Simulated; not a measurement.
# Ga2N: a trial structure relaxed, part 2 of 2

Aim: relax a trial structure of Ga2N and see where it ends.

DFT PBE, scalar-relativistic, plane waves, PAW. Earlier steps stand in the parts before.

## (5) Variant: starting moments, spin_polarized left out

input.yaml reads:

```yaml
crystal:
  lattice:
    - [3.6694079313, 0.0, 0.0]
    - [0.0, 3.6694079313, 0.0]
    - [0.0, 0.0, 3.1443974562]
  atoms:
    - { symbol: Ga, position: [0.5, 0.0, 0.5] }
    - { symbol: Ga, position: [0.0, 0.5, 0.5] }
    - { symbol: "N", position: [0.0, 0.0, 0.0] }
basis:
  ecutwfc: 420
kpoints:
  mp_grid: { grid: [12, 12, 18] }
hamiltonian:
  xc: pbe
scf:
  occupations: { method: gaussian, width: 0.1 }
output:
  forces: true
  eigenvalues: true
  stress: true
```

On the command line:

```bash
> dft run input.yaml --threads 1 --pin off --max-ram 2560MiB --backend cpu --events-out ev --progress --plain --runs-dir out
```

Standard output, cut to the lines that bear on the results:

```text
Warning: RAYON_NUM_THREADS=1 ignored (pool sized by the plan → 1); use --threads N
[...]
Pseudopotentials: kind: paw
Pseudopotential: Ga, paw, valence charge 13, recommended cutoff 420 eV (normal), Ga.paw
Pseudopotential: N, paw, valence charge 5, recommended cutoff 420 eV (normal), N.paw
Functional definition: PBE
[...]
Crystal: 3 atoms, lattice volume = 42.338 Å³
Basis set: ecut = 420 eV, 819 PW (Γ), exchange–correlation on 50×50×48 points (8 copies of the dense FFT grid, shifted against one another)
Bands: 20, of which v1, the nominal top of the filled ones, is band 16 counted from 1 (15 counted from 0)
Symmetry: 16 space group operations
Space group: P4/mmm (ITA 123), of the structure as read, at distance tolerance 3.5e-5 Å
k-points: 280 of 2592
[...]
SCF iter   1: F=—  HF=-7947.853474 eV  |F-HF|=—  |Δ(HF+E_count)|=         —  Δρ=7.11e-3  dr2=2.07e-2  ethr=1.77e-3  ⟨swp⟩=4.3  Hψ=22549  notcnv=0
[...]
SCF iter   7: F=-7947.849140 eV  HF=-7947.849140 eV  |F-HF|=1.28e-8  |Δ(HF+E_count)|=   1.90e-7  Δρ=8.26e-6  dr2=5.13e-8  ethr=3.23e-10  ⟨swp⟩=5.4  Hψ=22919  notcnv=0
[...]
SCF converged after 7 iterations
Free energy (F): -7947.849140 eV
[...]
E sigma→0 (E₀):  -7947.845721 eV
Entropy (-TS):   -0.006839 eV (-2.280 meV/atom)
Fermi energy:    10.363055 eV
[...]
--- Forces (eV/Å), atoms counted from 1 ---
  atom   1  Ga    -0.00000000     0.00000000     0.00000000
  atom   2  Ga     0.00000000    -0.00000000     0.00000000
  atom   3  N      0.00000000     0.00000000     0.00000000
[...]
--- Stress (GPa, compression-positive) ---
        0.001065       0.000000       0.000000
        0.000000       0.001065       0.000000
        0.000000       0.000000       0.000855
  P = ⅓ Tr σ = 0.0010 GPa (0.010 kbar)
--- Band table (eV; the first three rows and the last of 280) ---
  k-point 0: bands = ["-5.8120", "-5.2196", "-5.0505", "-4.8191", "-4.8191", "-4.7026", "-4.6121", "-4.6121", "-4.5589", "-4.5170", "-4.3406", "4.0142", "6.2049", "6.2049", "7.6780", "10.0275", "14.1467", "14.1467", "16.1311", "17.6755"]
[...]
```

It took 12 s on 1 thread of Arm Neoverse V1, shared host; peak memory 0.45 GiB.

| run | ending | energy change | pressure (GPa) | gap (eV) | force (eV/Å) | cycles | time |
| --- | --- | --- | --- | --- | --- | --- | --- |
| step 4 | converged | 0 | 0.0 | 0.00 | 0.00 | - | 6.5 min |
| variant | converged | 0.0 meV/atom | 0.0 | 0.00 | 0.00 | 7 | 12 s |

With the changed spin polarisation the energy stays within 0.5 meV/atom: no moment survives, so both runs end on the same non-magnetic state.

## (6) Relaxing again on a mesh for the new cell

input.yaml reads:

```yaml
crystal:
  lattice:
    - [3.6694079313, 0.0, 0.0]
    - [0.0, 3.6694079313, 0.0]
    - [0.0, 0.0, 3.1443974562]
  atoms:
    - { symbol: Ga, position: [0.5, 0.0, 0.5] }
    - { symbol: Ga, position: [0.0, 0.5, 0.5] }
    - { symbol: "N", position: [0.0, 0.0, 0.0] }
basis:
  ecutwfc: 420
kpoints:
  mp_grid: { grid: [12, 12, 14] }
hamiltonian:
  xc: pbe
scf:
  occupations: { method: gaussian, width: 0.1 }
output:
  forces: true
  stress: true
  eigenvalues: true
  write_density: true
  write_potential: true
  elf: true
  volumetric_format: npy
relax:
  adjacent_minimum: "off"
  f_tol: 0.01
  max_steps: 80
  cell: { stress_tol: 0.05 }
```

On the command line:

```bash
> dft run input.yaml --threads 1 --pin off --max-ram 2560MiB --backend cpu --events-out ev --progress --plain --runs-dir out
```

Standard output, cut to the lines that bear on the results:

```text
Warning: RAYON_NUM_THREADS=1 ignored (pool sized by the plan → 1); use --threads N
[...]
Pseudopotentials: kind: paw
Pseudopotential: Ga, paw, valence charge 13, recommended cutoff 420 eV (normal), Ga.paw
Pseudopotential: N, paw, valence charge 5, recommended cutoff 420 eV (normal), N.paw
Functional definition: PBE
[...]
Crystal: 3 atoms, lattice volume = 42.338 Å³
Basis set: ecut = 420 eV, 819 PW (Γ), exchange–correlation on 50×50×48 points (8 copies of the dense FFT grid, shifted against one another)
Bands: 20, of which v1, the nominal top of the filled ones, is band 16 counted from 1 (15 counted from 0)
Symmetry: 16 space group operations
Space group: P4/mmm (ITA 123), of the structure as read, at distance tolerance 3.5e-5 Å
k-points: 224 of 2016
[...]
SCF iter   1: F=—  HF=-7947.855228 eV  |F-HF|=—  |Δ(HF+E_count)|=         —  Δρ=7.15e-3  dr2=2.08e-2  ethr=1.77e-3  ⟨swp⟩=4.4  Hψ=18068  notcnv=0
[...]
--- Stress (GPa, compression-positive) ---
        0.047552       0.000000       0.000000
        0.000000       0.047552       0.000000
        0.000000       0.000000       0.039191
  P = ⅓ Tr σ = 0.0448 GPa (0.448 kbar)
--- Band table (eV; the first three rows and the last of 224) ---
  k-point 0: bands = ["-5.8108", "-5.2175", "-5.0488", "-4.8173", "-4.8173", "-4.7008", "-4.6102", "-4.6102", "-4.5578", "-4.5149", "-4.3385", "4.0143", "6.2049", "6.2049", "7.6787", "10.0282", "14.1466", "14.1466", "16.1321", "17.6754"]
[...]
--- Relaxed structure (1 steps of the walk, 1 accepted, 1 SCFs on fresh bases) ---
  F+E_penalty+E_count = -7947.85076729 eV   max|allowed force component| = 6.258e-29 eV/Å   (the final SCF, on the basis selected at the relaxed cell)
  cell:  # Å, volume = 42.3379 Å³
    - [3.6694079313, 0.0, 0.0]
    - [0.0, 3.6694079313, 0.0]
    - [0.0, 0.0, 3.1443974562]
  atoms:
    - { symbol: Ga, position: [0.49999999999999994, 0.0, 0.49999999999999994] }
    - { symbol: Ga, position: [0.0, 0.49999999999999994, 0.49999999999999994] }
    - { symbol: N, position: [0.0, 0.0, 0.0] }
```

It took 25 s on 1 thread of Arm Neoverse V1, shared host; peak memory 0.44 GiB.

Relaxation path:

```
step  energy from step 1 (eV/cell)  largest force component (eV/Å)  pressure (GPa)  volume (Å³)
   1                        0.0000                          0.0000            0.04        42.34
   2                        0.0000                          0.0000            0.04        42.34
```

Step 1 is the start. Step 2 repeats the geometry before it on a plane-wave basis chosen anew for that cell, so its energy need not be comparable with the rows above.

|  | before | after | change |
| --- | --- | --- | --- |
| a (Å) | 3.669 | 3.669 | 0.0 % |
| b (Å) | 3.669 | 3.669 | 0.0 % |
| c (Å) | 3.144 | 3.144 | 0.0 % |
| volume (Å³/atom) | 14.11 | 14.11 | 0.0 % |
| shortest distance (Å) | 2.416 | 2.416 | 0.0 % |
| space group (0.01 Å) | P4/mmm | P4/mmm | same |

The run keeps the 16 symmetry operations of the start, so it could not have lowered the symmetry.

Density in a lattice plane of the grid's cell (edges 3.67 and 3.14 Å, at 0.000 of the third edge), which holds Ga and N.

Values in e/Å³, 10 rows by 12 columns:
```
 3.20  2.47  1.11  0.42  0.21  0.16  0.15  0.16  0.21  0.42  1.11  2.47
 1.43  1.09  0.59  0.33  0.28  0.34  0.39  0.34  0.28  0.33  0.59  1.09
 0.45  0.39  0.31  0.31  0.53  1.16  1.78  1.16  0.53  0.31  0.31  0.39
 0.16  0.18  0.22  0.39  1.38  7.92 17.83  7.92  1.38  0.39  0.22  0.18
 0.07  0.12  0.22  0.46  2.44 19.42 47.12 19.42  2.44  0.46  0.22  0.12
 0.16  0.18  0.22  0.39  1.38  7.92 17.83  7.92  1.38  0.39  0.22  0.18
 0.45  0.39  0.31  0.31  0.53  1.16  1.78  1.16  0.53  0.31  0.31  0.39
 1.43  1.09  0.59  0.33  0.28  0.34  0.39  0.34  0.28  0.33  0.59  1.09
 3.20  2.47  1.11  0.42  0.21  0.16  0.15  0.16  0.21  0.42  1.11  2.47
 3.53  3.13  1.48  0.49  0.20  0.12  0.09  0.12  0.20  0.49  1.48  3.13
```
Columns run along the first of these edges and rows up along the second, over one cell in 12 and 10 even steps from the bottom left corner. Atoms in the plane (fractional): Ga at (0.50, 0.50), N at (0.00, 0.00).

ELF in the same plane.

Ten even steps from '0' (0.01) to '9' (0.81):
```
247999753221112235799974
789998643222222234689998
999997532222222223579999
999875432222222223457899
877653322222222222335677
544332222211111222223344
222222222100000122222222
011122222100100122222111
001122221102420112222110
011122222100100122222111
222222222100000122222222
544332222211111222223344
877653322222222222335677
999875432222222223457899
999997532222222223579999
789998643222222234689998
247999753221112235799974
025899853211111235899852
```
Columns run along the first of these edges and rows up along the second, over one cell in 24 and 18 even steps from the bottom left corner. Atoms in the plane (fractional): Ga at (0.50, 0.50), N at (0.00, 0.00).

Both are smooth fields of the valence electrons: close to the nuclei they are not physical.

Maxima of ELF outside the ion cores: 0.82 in the shell around N, 0.6 Å from N; 0.51 between the atoms, 1.4 Å from Ga.

## (7) What came out

This closing draws on all 2 parts. Changes of volume or cell count from the first structure of part 1.

```
                                                              quantity                                                                      value
                                symmetry at the end (tolerance 0.05 Å)                                               space group P4/mmm (No. 123)
                                                     conventional cell  a = 3.669 Å, b = 3.669 Å, c = 3.144 Å, α = 90.00°, β = 90.00°, γ = 90.00°
                                                                volume                                                              14.11 Å³/atom
energy over the elements (uncorrected; H, N, O, F and Cl as molecules)                                                              +0.74 eV/atom
                                                       gap on the mesh                                                               none (metal)
```

The space group P4/mmm (No. 123) is kept, and the volume per atom shrinks by 6.2 % from the first guess. The formation energy is positive, so the separate elements lie lower. No finished test with a distortion of lower symmetry is shown, so the end may be a saddle point. Some metallic runs here have no spin polarisation while others do, so their energies compare only roughly. Other magnetic orders were not searched.
